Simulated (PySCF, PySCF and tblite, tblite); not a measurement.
# 3-methoxypropanoic acid (C₄H₈O₃): a path driven as a shift of bonds, and NMR exchange, part 2 of 2

PySCF and tblite. Atoms count from 0. Earlier steps stand in the parts before.

## Step 10: Shieldings, saddle of leg 1: B3LYP/pcSseg-1 in cyclohexane

Job settings and geometry (Å):

```
{"job": {"kind": "nmr", "xc": "B3LYP", "basis": "pcSseg-1", "solvent": "cyclohexane", "pop": false}, "charge": 0, "multiplicity": 1}
C     -2.596287    -0.189942    -0.565660
O     -1.523420    -0.343396     0.324973
C     -0.285924     0.029767    -0.219862
C      0.774382    -0.190971     0.847437
C      2.152399     0.178495     0.410637
O      2.435886     0.742818    -0.696484
O      3.209209    -0.016648     1.087978
H     -2.470078    -0.810348    -1.476022
H     -3.512126    -0.508359    -0.047542
H     -2.719139     0.863903    -0.887939
H     -0.047052    -0.567696    -1.123445
H     -0.287034     1.091908    -0.538249
H      0.535888     0.398377     1.748791
H      0.785047    -1.242797     1.175075
H      3.548250     0.564890    -0.039688
```

Output:

```text
coarse grid: 12568 points
cycle   1  E = -382.5378858704  dE =  1.061e+00  |g| = 1.100e+00  |ddm| = 3.313e+00
cycle   2  E = -382.1721116066  dE =  3.658e-01  |g| = 1.814e+00  |ddm| = 1.864e+00
cycle   3  E = -382.7492423131  dE = -5.771e-01  |g| = 1.143e-01  |ddm| = 1.233e+00
cycle   4  E = -382.7516960755  dE = -2.454e-03  |g| = 5.206e-02  |ddm| = 1.168e-01
cycle   5  E = -382.7521829591  dE = -4.869e-04  |g| = 2.704e-02  |ddm| = 4.535e-02
cycle   6  E = -382.7523030069  dE = -1.200e-04  |g| = 7.726e-03  |ddm| = 1.856e-02
cycle   7  E = -382.7523137416  dE = -1.073e-05  |g| = 1.265e-03  |ddm| = 4.880e-03
cycle   8  E = -382.7523140553  dE = -3.137e-07  |g| = 3.178e-04  |ddm| = 1.054e-03
final grid: 121432 points
cycle   9  E = -382.8388255994  dE = -3.842e-05  |g| = 6.770e-03  |ddm| = 2.078e-02
cycle  10  E = -382.8388172276  dE =  8.372e-06  |g| = 9.532e-03  |ddm| = 9.560e-03
cycle  11  E = -382.8388348330  dE = -1.761e-05  |g| = 1.123e-03  |ddm| = 5.763e-03
cycle  12  E = -382.8388350733  dE = -2.404e-07  |g| = 1.239e-04  |ddm| = 8.641e-04
cycle  13  E = -382.8388350758  dE = -2.488e-09  |g| = 7.945e-05  |ddm| = 1.203e-04
cycle  14  E = -382.8388350768  dE = -9.335e-10  |g| = 3.220e-05  |ddm| = 6.156e-05
cycle  15  E = -382.8388350769  dE = -1.617e-10  |g| = 1.201e-05  |ddm| = 2.367e-05
converged SCF energy = -382.8388350769

GIAO shielding tensors (ppm)
atom      isotropic    diamagn.    paramagn.     s11        s22        s33       span
  0 C      117.967     241.700    -123.733     86.741     89.454    177.707     90.966
  1 O      304.633     397.436     -92.803    279.802    306.167    327.931     48.129
  2 C      107.845     246.577    -138.732     74.700     85.031    163.806     89.106
  3 C      147.738     247.290     -99.553    131.985    140.642    170.585     38.600
  4 C      -18.322     247.280    -265.602    -76.783    -68.564     90.380    167.162
  5 O      -61.781     394.849    -456.630   -185.365    -24.847     24.867    210.232
  6 O      -57.901     400.308    -458.209   -194.053    -29.665     50.016    244.070
  7 H       28.034      28.429      -0.395     24.575     25.695     33.833      9.258
  8 H       27.555      27.269       0.286     23.801     25.136     33.728      9.927
  9 H       28.024      28.428      -0.404     24.567     25.680     33.825      9.258
 10 H       27.933      32.219      -4.286     24.491     27.965     31.344      6.853
 11 H       27.871      32.243      -4.372     24.345     27.832     31.436      7.091
 12 H       28.529      29.172      -0.643     24.718     28.290     32.579      7.861
 13 H       28.522      29.366      -0.844     24.534     28.506     32.527      7.994
 14 H       10.905      23.733     -12.828     -2.094     12.079     22.731     24.825
```

It took 25 s on 1 thread of Arm Neoverse N1, shared host; peak memory 0.86 GiB.

This run: HOMO -7.38 eV, LUMO -0.48 eV; dipole 2.19 D.

## Step 11: Shieldings, end: B3LYP/pcSseg-1 in cyclohexane

Job settings and geometry (Å):

```
{"job": {"kind": "nmr", "xc": "B3LYP", "basis": "pcSseg-1", "solvent": "cyclohexane", "pop": false}, "charge": 0, "multiplicity": 1}
C     -2.545031    -0.167222    -0.342166
O     -1.508708    -0.344642     0.584284
C     -0.244451     0.011638     0.085420
C      0.771698    -0.222504     1.191550
C      2.210931     0.096413     0.857607
O      2.351409     0.671624    -0.357760
O      3.149248    -0.121079     1.580537
H     -2.398641    -0.784184    -1.252345
H     -3.485225    -0.471542     0.140147
H     -2.638176     0.890668    -0.662927
H      0.013214    -0.590242    -0.810004
H     -0.227820     1.072830    -0.234989
H      0.501730     0.376426     2.077327
H      0.736028    -1.272156     1.523872
H      3.301534     0.842553    -0.476014
```

Output:

```text
coarse grid: 12568 points
cycle   1  E = -382.5886050946  dE =  9.904e-01  |g| = 1.108e+00  |ddm| = 3.308e+00
cycle   2  E = -382.1123070679  dE =  4.763e-01  |g| = 1.957e+00  |ddm| = 2.170e+00
cycle   3  E = -382.7868480557  dE = -6.745e-01  |g| = 3.230e-01  |ddm| = 1.555e+00
cycle   4  E = -382.8046531444  dE = -1.781e-02  |g| = 1.067e-01  |ddm| = 2.581e-01
cycle   5  E = -382.8064054846  dE = -1.752e-03  |g| = 2.722e-02  |ddm| = 6.759e-02
cycle   6  E = -382.8065661986  dE = -1.607e-04  |g| = 5.415e-03  |ddm| = 2.267e-02
cycle   7  E = -382.8065716081  dE = -5.410e-06  |g| = 1.523e-03  |ddm| = 3.852e-03
final grid: 121432 points
cycle   8  E = -382.8914895847  dE = -3.370e-05  |g| = 7.745e-03  |ddm| = 1.988e-02
cycle   9  E = -382.8914726283  dE =  1.696e-05  |g| = 1.234e-02  |ddm| = 1.222e-02
cycle  10  E = -382.8915008812  dE = -2.825e-05  |g| = 2.108e-03  |ddm| = 8.196e-03
cycle  11  E = -382.8915017124  dE = -8.312e-07  |g| = 2.895e-04  |ddm| = 1.405e-03
cycle  12  E = -382.8915017219  dE = -9.522e-09  |g| = 1.640e-04  |ddm| = 3.134e-04
cycle  13  E = -382.8915017270  dE = -5.086e-09  |g| = 1.547e-05  |ddm| = 1.309e-04
cycle  14  E = -382.8915017270  dE = -4.229e-11  |g| = 5.620e-06  |ddm| = 1.524e-05
converged SCF energy = -382.8915017270

GIAO shielding tensors (ppm)
atom      isotropic    diamagn.    paramagn.     s11        s22        s33       span
  0 C      118.046     242.163    -124.116     86.853     89.634    177.652     90.800
  1 O      304.140     396.627     -92.487    281.057    304.161    327.201     46.144
  2 C      107.747     247.023    -139.276     75.332     84.664    163.245     87.914
  3 C      141.813     247.996    -106.183    117.379    138.385    169.675     52.296
  4 C        2.786     247.089    -244.302    -99.807     37.948     70.219    170.026
  5 O      109.226     392.274    -283.048    -53.502    135.641    245.540    299.042
  6 O      -97.186     398.840    -496.026   -319.764   -222.448    250.654    570.418
  7 H       28.071      28.798      -0.728     24.639     25.724     33.848      9.209
  8 H       27.577      27.230       0.347     23.794     25.181     33.757      9.963
  9 H       28.066      28.659      -0.593     24.633     25.724     33.842      9.209
 10 H       27.959      32.272      -4.312     24.498     27.968     31.412      6.913
 11 H       27.895      32.079      -4.184     24.274     27.854     31.557      7.283
 12 H       28.704      29.158      -0.455     25.180     28.840     32.092      6.912
 13 H       28.783      29.650      -0.868     24.979     29.108     32.262      7.283
 14 H       25.498      28.587      -3.089     20.262     22.876     33.355     13.093
```

It took 25 s on 1 thread of Arm Neoverse N1, shared host; peak memory 0.87 GiB.

Key values: HOMO -7.27 eV, LUMO -0.09 eV; dipole 2.91 D.

## Step 12: The path in numbers

Job settings and geometry (Å):

```
{"job": {"smiles": "COCCC(=O)O", "charge": 0, "mult": 1, "motion": "shift", "what": "1,3-shift across a carboxyl group", "atoms": [14, 6, 5], "drives": [{"terms": [["d", [14, 6], 1], ["d", [14, 5], -1]], "neg": true, "n": 14}], "study": "path", "level": {"kind": "nmr", "xc": "B3LYP", "basis": "pcSseg-1", "solvent": "cyclohexane"}, "fields": [90, 270, 500], "first": 5, "seed": 695, "refine": {"xc": "B3LYP", "basis": "def2-SVP"}, "kind": "path"}, "charge": 0, "multiplicity": 1}
C     -2.641964    -0.194534    -0.255799
O     -1.535506    -0.339595     0.595565
C     -0.323768     0.049862    -0.008184
C      0.799373    -0.146562     1.002453
C      2.137952     0.245998     0.438364
O      2.342579     0.665677    -0.667882
O      3.118030     0.071995     1.334458
H     -2.536134    -0.812818    -1.155932
H     -3.513527    -0.519775     0.308350
H     -2.773664     0.850327    -0.563328
H     -0.129342    -0.553953    -0.907447
H     -0.369154     1.104751    -0.318347
H      0.605680     0.448480     1.896608
H      0.841364    -1.191187     1.315713
H      3.973666     0.329322     0.955434
```

Output:

```text
stationary points (kcal/mol above the start)
  n  kind          group   xTB      DFT    lowest mode
  0  minimum      Cs       0.00     0.00      32.3
  1  saddle       Cs      34.02    34.40   -1762.8
  2  minimum      Cs       0.90     1.31      21.9

GFN2-xTB energies: T/K, barrier G, reaction G (kcal/mol), k forward, k back (1/s)
 150.00    30.98     0.92   2.31e-33   5.11e-32
 200.00    30.99     0.92   5.69e-22   5.72e-21
 250.00    31.01     0.91   4.03e-15   2.52e-14
 298.15    31.05     0.90   1.09e-10   4.99e-10
 350.00    31.09     0.89   2.81e-07   1.02e-06
 400.00    31.15     0.88   8.01e-05   0.000243
 500.00    31.28     0.86      0.221      0.525

B3LYP-D3(BJ)/def2-SVP energies: T/K, barrier G, reaction G (kcal/mol), k forward, k back (1/s)
 150.00    30.84     1.43   3.67e-33   4.41e-31
 200.00    30.85     1.42   8.07e-22   2.88e-20
 250.00    30.87     1.41   5.33e-15   9.18e-14
 298.15    30.91     1.41   1.38e-10   1.48e-09
 350.00    30.95     1.40   3.43e-07   2.56e-06
 400.00    31.01     1.39   9.54e-05   0.000546
 500.00    31.15     1.36      0.254          1

B3LYP/pcSseg-1 + D3(BJ), IEF-PCM cyclohexane energies: T/K, barrier G, reaction G (kcal/mol), k forward, k back (1/s)
 150.00    31.35     1.34   6.61e-34   5.83e-32
 200.00    31.36     1.33   2.23e-22   6.32e-21
 250.00    31.39     1.32   1.91e-15   2.73e-14
 298.15    31.42     1.31   5.81e-11   5.34e-10
 350.00    31.46     1.30   1.65e-07   1.08e-06
 400.00    31.52     1.29   5.02e-05   0.000256
 500.00    31.66     1.27      0.152      0.546
```

Barriers by level (kcal/mol; entropies in cal/(mol K)). Zero-point and thermal terms come from xTB in every row. ΔG‡ leaves symmetry out; the rate counts one path; effective ΔG‡, where given, is the barrier that would give that rate by Eyring's equation alone:

```csv
level,ΔE‡,with zero-point,ΔH‡,ΔS‡,ΔG‡ (298 K),ΔE of reaction,k at 298 K (1/s),effective ΔG‡
GFN2-xTB,34.02,30.96,30.81,-0.8,31.05,0.90,1.1e-10,31.05
B3LYP-D3(BJ)/def2-SVP,33.88,30.82,30.67,-0.8,30.91,1.40,1.4e-10,30.91
"B3LYP/pcSseg-1 + D3(BJ), IEF-PCM cyclohexane",34.40,31.33,31.18,-0.8,31.42,1.31,5.8e-11,31.42
```

Sites that the driver pairs across this motion, and where their lines would merge (no couplings; faster rotations or exchange between molecules can average them sooner):

```csv
nucleus,sites: shielding (ppm),proton frequency (MHz),spread (Hz),coalescence (K),lines at 298 K
$^{17}$O,O6: 112.8; O6 (end): -97.2,500,14238,774,–
$^{17}$O,O5: -99.8; O5 (end): 109.2,500,14174,773,–
$^{13}$C,C4: 0.1; C4 (end): 2.8,500,333,651,–
$^{13}$C,C3: 143.7; C3 (end): 141.8,500,233,641,–
$^{17}$O,O1: 306.2; O1 (end): 304.1,500,138,627,–
$^{1}$H,H14: 25.30; H14 (end): 25.50,500,98,619,–
$^{1}$H,"H10, H11: 27.99; H10, H11 (end): 27.93",500,31,591,–
```

Rows that set an atom against itself at the end compare its shielding in the two forms.

Lines of quadrupolar nuclei are broad, so their coalescence could hardly be seen.

## Step 13: Results

This closing draws on all 2 parts.

```
                                              quantity                               value
barrier (B3LYP/pcSseg-1 + D3(BJ), IEF-PCM cyclohexane)  ΔE‡ 34.4, ΔG‡(298 K) 31.4 kcal/mol
                                    barrier (GFN2-xTB)                   ΔE‡ 34.0 kcal/mol
                                         rate at 298 K                         5.8e-11 s⁻¹
                                       end of the path         1.3 kcal/mol from the start
```

In words: DFT puts the top 34.4 kcal/mol above the start (xTB: 34.0); the rate from the DFT barrier is 5.8e-11 s⁻¹ at 298 K. An error of 1.4 kcal/mol changes that rate tenfold. The moving atom is hydrogen and the barrier is narrow, so tunnelling, which is left out, should speed the exchange.
